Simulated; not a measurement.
This script makes vertical energies of changing the electron count of CH5BN2Se, SMILES N=C[Se]BN with the program, Python API.

`ip_ch5bn2se.py`
```python
"""Removing and adding an electron on CH5BN2Se at fixed geometry."""

import dft as az


def total_energy(molecule, charge=0, unpaired=0):
    calc = (
        molecule.calculation()
        .basis(gaussian="def2-SVPD")
        .functional("pbe0")
    )
    if charge:
        calc = calc.charge(charge)
    if unpaired:
        calc = calc.spin("collinear", total=unpaired)
    report = calc.run(threads=1).report
    if report["published_state_doubts"]:
        print("  doubts:", report["published_state_doubts"])
    return report["free_energy_ev"]

geometry_ang = [
    ("N", [-0.6468, 0.9086, 1.6997]),
    ("C", [0.14, 1.3634, 0.8103]),
    ("Se", [-0.3348, 1.2875, -1.0672]),
    ("B", [0.6118, -0.5279, -1.2112]),
    ("N", [-0.2918, -1.7951, -0.9818]),
    ("H", [-0.4665, 1.0099, 2.6902]),
    ("H", [1.1323, 1.7689, 1.1211]),
    ("H", [1.72, -0.6202, -1.4913]),
    ("H", [-1.0928, -1.7386, -1.5891]),
    ("H", [-0.6882, -1.7077, 0.0223]),
]
mol = az.Crystal.molecule()
for symbol, xyz in geometry_ang:
    mol = mol.atom(symbol, xyz)

# delta-SCF style differences, no relaxation
parent = total_energy(mol, 0, 0)
cation = total_energy(mol, 1, 1)
print(f"E(N)   = {parent:.5f} eV")
print(f"E(N-1) = {cation:.5f} eV  (1 unpaired)")
print(f"vertical ionisation energy {cation - parent:.3f} eV")
anion = total_energy(mol, -1, 1)
print(f"E(N+1) = {anion:.5f} eV  (1 unpaired)")
print(f"vertical electron affinity {parent - anion:.3f} eV" + ("" if anion < parent else " (unbound in this basis)"))
print(f"fundamental gap IP - EA = {cation + anion - 2 * parent:.3f} eV")
```

What does it cost to change the electron count at this fixed geometry?

At this unrelaxed geometry removing an electron costs 8.48 eV and adding one releases 0.80 eV.

The run itself:

```console
$ python ip_ch5bn2se.py
E(N)   = -70098.67598 eV
E(N-1) = -70090.19777 eV  (1 unpaired)
vertical ionisation energy 8.478 eV
E(N+1) = -70099.47366 eV  (1 unpaired)
vertical electron affinity 0.798 eV
fundamental gap IP - EA = 7.681 eV
```

Reading the output:
- Total energies depend on the basis set; only differences at equal settings carry meaning.
- The geometry is a force-field or estimated start, not a minimum of this method, and the basis set is short of its limit. All parts are taken at fixed geometry, without zero-point energy. At an unrelaxed start these energies can be a whole eV from those at the minimum, and a small affinity can change sign.
- It ran for 60 s on 1 thread of Arm Neoverse V1 (shared host), peak memory 0.61 GiB.
